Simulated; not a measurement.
# C(100)-2x1, underside capped with H: molecular dynamics, part 3 of 3

The plan is to see how the atoms of the slab or sheet move when hot. The start is relaxed first. Runs: 300 steps of 0.75 fs under a Nosé-Hoover thermostat at 900 K; 300 steps of 0.5 fs under a Langevin thermostat at 1350 K. The slab cell is 2×4.

DFT PBE, plane waves, PAW, scalar-relativistic, no spin polarisation. The steps go on from the part before.

**10. The trajectory**

The trajectory, every 16 steps (energies from step 0); msd is the mean square displacement from the start, of the atoms that may move:

| time (fs) | T (K) | potential energy change (meV/atom) | msd C (Å²) |
| --- | --- | --- | --- |
| 0.0 | 1350 | 0.0 | 0.000 |
| 8.0 | 694 | 19.8 | 0.010 |
| 16.0 | 1022 | 23.8 | 0.021 |
| 24.0 | 1341 | 17.3 | 0.022 |
| 32.0 | 1041 | 27.7 | 0.022 |
| 40.0 | 1040 | 29.1 | 0.023 |
| 48.0 | 1437 | 12.7 | 0.021 |
| 56.0 | 1094 | 27.5 | 0.023 |
| 64.0 | 1071 | 19.6 | 0.021 |
| 72.0 | 1324 | 35.8 | 0.019 |
| 80.0 | 1104 | 42.5 | 0.019 |
| 88.0 | 1219 | 22.2 | 0.015 |
| 96.0 | 1107 | 31.5 | 0.013 |
| 104.0 | 1068 | 33.0 | 0.013 |
| 112.0 | 1296 | 25.2 | 0.016 |
| 120.0 | 1247 | 48.4 | 0.026 |
| 128.0 | 1543 | 39.3 | 0.031 |
| 136.0 | 1121 | 51.2 | 0.039 |
| 144.0 | 1503 | 38.5 | 0.039 |
| 150.0 | 1267 | 28.1 | 0.031 |

time (fs), T (K) and a bar:
```
      0.0       1350 ##################
      6.5        800 
     13.0       1019 #######
     19.5        923 ####
     26.0       1286 ################
     32.5       1072 #########
     39.0        992 ######
     45.5       1404 ####################
     52.0       1022 #######
     58.5       1039 ########
     65.0       1182 #############
     71.5       1333 #################
     78.5       1081 #########
     85.0       1355 ##################
     91.5       1264 ###############
     98.0       1041 ########
    104.5       1100 ##########
    111.0       1300 ################
    117.5       1258 ###############
    124.0       1107 ##########
    130.5       1716 ##############################
    137.0       1008 #######
    143.5       1481 ######################
    150.0       1267 ###############
```

**11. Frames from the trajectory**

Extended XYZ, with forces in eV/Å:

```xyz
56
Lattice="5.049 0.000 0.000 0.000 10.097 0.000 0.000 0.000 16.165" Properties=species:S:1:pos:R:3:forces:R:3 pbc="T T T" time_fs=75.0 T=1252 dE=2.5306
H     2.160    0.000    1.000   -9.009   -0.072    0.083
H     0.365    0.000    1.000    8.965   -0.008    0.050
H     4.684    0.000    1.000   -8.936   -0.019    0.104
H     2.889    0.000    1.000    8.910   -0.063    0.154
H     2.160    2.524    1.000   -8.886    0.114   -0.043
H     0.365    2.524    1.000    8.918    0.075    0.060
H     4.684    2.524    1.000   -8.921    0.078    0.063
H     2.889    2.524    1.000    8.845    0.120    0.029
H     2.160    5.049    1.000   -8.881   -0.122    0.059
H     0.365    5.049    1.000    8.900    0.023    0.085
H     4.684    5.049    1.000   -8.946   -0.035    0.005
H     2.889    5.049    1.000    8.904   -0.121    0.095
H     2.160    7.573    1.000   -8.953    0.058    0.026
H     0.365    7.573    1.000    8.904    0.023    0.112
H     4.684    7.573    1.000   -8.989    0.110    0.024
H     2.889    7.573    1.000    8.989    0.022    0.032
C     1.262    0.000    1.635    0.029   -0.033    1.599
C     3.787    0.000    1.635    0.092    0.020    1.634
C     1.262    2.524    1.635    0.397    0.180    1.448
C     3.787    2.524    1.635   -0.194    0.207    1.370
C     1.262    5.049    1.635    0.025   -0.383    1.594
C     3.787    5.049    1.635    0.316   -0.157    1.608
C     1.262    7.573    1.635    0.496    0.392    0.825
C     3.787    7.573    1.635   -0.200    0.069    0.685
C     1.262    1.262    2.527    0.979    1.029   -1.810
C     3.787    1.262    2.527    0.491    1.587   -2.246
C     1.262    3.787    2.527    0.306   -0.409    2.268
C     3.787    3.787    2.527   -0.417   -0.254    2.642
C     1.262    6.311    2.527   -1.686    0.577   -3.897
C     3.787    6.311    2.527   -1.524    0.651   -3.058
C     1.262    8.835    2.527    0.442   -0.383    1.289
C     3.787    8.835    2.527    0.677   -1.174    0.834
C     0.004    1.339    3.344    1.402   -2.204   -0.913
C     2.595    1.313    3.476   -1.167   -1.171   -6.858
C    -0.047    3.737    3.682    2.480   -0.124   -3.147
C     2.545    3.833    3.586    0.211   -1.119   -1.281
C    -0.006    6.336    3.289    0.520   -1.953    2.339
C     2.410    6.358    3.381    6.109   -1.795   -1.237
C    -0.015    8.765    3.498    1.706    2.489    1.135
C     2.618    8.842    3.533   -2.315    0.679   -0.568
C    -0.002    0.071    4.336    6.197   -1.949   -2.517
C     2.674    0.122    4.349   -3.227   -3.094   -0.284
C     0.101    2.409    4.522   -2.570    0.374   -2.647
C     2.618    2.449    4.446   -0.883   -0.062   -0.401
C     0.102    5.025    4.352   -2.651    4.462    2.354
C     2.567    5.171    4.428    0.765   -0.991   -1.739
C     0.062    7.480    4.498   -0.074    0.446   -4.016
C     2.554    7.503    4.364    1.214    0.473    0.305
C     1.325    0.514    5.010    0.676   -1.167    0.606
C     3.941    0.555    4.915   -5.521   -2.081    4.616
C     1.376    1.856    5.009   -1.744    2.085    2.324
C     3.817    1.837    5.091    3.201    5.282    1.765
C     1.341    5.572    5.070   -1.778    0.394    0.468
C     3.830    5.626    5.101    0.964    0.397   -1.034
C     1.348    6.959    5.029   -2.099    0.721    1.897
C     3.853    7.033    5.041   -1.460   -2.196    1.109
56
Lattice="5.049 0.000 0.000 0.000 10.097 0.000 0.000 0.000 16.165" Properties=species:S:1:pos:R:3:forces:R:3 pbc="T T T" time_fs=150.0 T=1267 dE=1.5740
H     2.160    0.000    1.000   -8.926   -0.029    0.097
H     0.365    0.000    1.000    8.928   -0.097    0.013
H     4.684    0.000    1.000   -8.950   -0.142    0.001
H     2.889    0.000    1.000    8.974   -0.062    0.071
H     2.160    2.524    1.000   -8.958    0.095    0.064
H     0.365    2.524    1.000    8.987    0.003    0.053
H     4.684    2.524    1.000   -8.965    0.073    0.113
H     2.889    2.524    1.000    8.994    0.080    0.039
H     2.160    5.049    1.000   -8.978    0.001    0.097
H     0.365    5.049    1.000    8.989   -0.057    0.018
H     4.684    5.049    1.000   -8.977    0.018    0.068
H     2.889    5.049    1.000    8.979   -0.042    0.121
H     2.160    7.573    1.000   -8.919    0.106    0.059
H     0.365    7.573    1.000    8.991    0.031    0.045
H     4.684    7.573    1.000   -8.939   -0.011    0.111
H     2.889    7.573    1.000    8.920    0.133    0.041
C     1.262    0.000    1.635   -0.535   -0.415    0.929
C     3.787    0.000    1.635    0.505   -0.325    0.830
C     1.262    2.524    1.635   -0.137    0.392    0.858
C     3.787    2.524    1.635   -0.182    0.109    0.744
C     1.262    5.049    1.635   -0.371   -0.217    1.122
C     3.787    5.049    1.635    0.273   -0.097    0.793
C     1.262    7.573    1.635   -0.119    0.266    1.290
C     3.787    7.573    1.635   -0.201    0.335    1.206
C     1.262    1.262    2.527   -1.009   -0.051   -5.246
C     3.787    1.262    2.527    0.305   -0.604   -5.143
C     1.262    3.787    2.527    0.278    0.193    0.653
C     3.787    3.787    2.527    0.515    0.844   -0.542
C     1.262    6.311    2.527    0.604    0.381   -2.908
C     3.787    6.311    2.527    0.401    0.371   -3.388
C     1.262    8.835    2.527   -0.015    0.144    2.110
C     3.787    8.835    2.527   -0.270    0.097    2.361
C     0.012    1.307    3.315   -2.240   -1.268   -0.212
C     2.500    1.202    3.234    2.292    2.470    3.541
C    -0.085    3.793    3.526    1.868    2.083   -1.917
C     2.624    3.808    3.453   -4.530   -1.479    1.737
C    -0.011    6.373    3.334   -0.814   -2.945   -1.105
C     2.569    6.288    3.351   -3.371    0.542    0.822
C    -0.041    8.860    3.650    0.568   -1.530   -2.921
C     2.529    8.852    3.540   -1.395   -1.164   -0.364
C    -0.058    0.086    4.409    0.369    1.465   -0.013
C     2.456    0.118    4.298    1.370    0.317    2.042
C    -0.053    2.544    4.257    1.092   -3.076    2.535
C     2.635    2.434    4.282   -4.829    1.099   -0.419
C    -0.150    5.146    4.352    2.723   -2.100   -0.730
C     2.406    5.087    4.378    3.856   -0.130   -0.859
C    -0.041    7.395    4.382   -2.272    4.129    0.587
C     2.447    7.402    4.468    0.280    2.191   -1.118
C     1.194    0.659    4.979    0.815    0.203    0.554
C     3.752    0.626    5.080   -0.254    0.278   -1.253
C     1.188    2.053    4.910    3.508   -0.970    1.193
C     3.808    2.035    5.032   -0.891   -1.710   -0.155
C     1.158    5.549    4.955   -1.301    1.672    1.740
C     3.722    5.500    5.134   -1.477    3.586   -0.514
C     1.079    6.971    5.152    5.494   -2.292   -0.268
C     3.741    6.978    5.092   -1.051   -2.892    0.420
```

On run 2: Against a set 1350 K the second half averages 1271 K with a spread of 189 K (in equilibrium 24 atoms would scatter by about 225 K, over a far longer run). The farthest move is 0.43 Å, against a mean nearest distance of 1.5 Å at the start: no atom has changed site so far.

**12. Summary of results**

This closing draws on all 3 parts.

| quantity | value |
| --- | --- |
| relaxation of the start | 4 moves, 6.997 eV lower |
| run 1: length | 300 steps of 0.75 fs |
| run 1: temperature, first and last step | 900 and 554 K |
| run 1: temperature, second half | mean 532 K, from 354 to 688 K |
| run 1: potential energy, second half | +30 meV/atom from this run's first step |
| run 1: largest change of the conserved energy | 0.22 meV/atom |
| run 1: mean square displacement, second half | C 0.007 Å² |
| run 2: length | 300 steps of 0.5 fs |
| run 2: temperature, first and last step | 1350 and 1267 K |
| run 2: temperature, second half | mean 1271 K, from 947 to 1889 K |
| run 2: potential energy, second half | +36 meV/atom from this run's first step |
| run 2: mean square displacement, second half | C 0.024 Å² |

What this shows: Mean temperatures of the second halves: 532 K, 1271 K. In the last run: the farthest move is 0.43 Å, against a mean nearest distance of 1.5 Å at the start: no atom has changed site so far. 150 fs on 56 atoms is far too short and small for converged averages. Accuracy level and mesh were kept low to afford the steps.

Wall time of the runs with 56 atoms in the input: PBE relaxation, 18 s; PBE dynamics run (2 runs), 10 to 14 min each. They ran on 2 threads of AMD EPYC 9R45 (Zen 5). Launch command: `dft run input.yaml --threads 2 --pin off --max-ram 5120MiB --backend cpu --events-out ev --progress --plain --runs-dir out`. The times give a sense of scale, and aren't a controlled comparison. The hosts were shared, and the program was a development build.
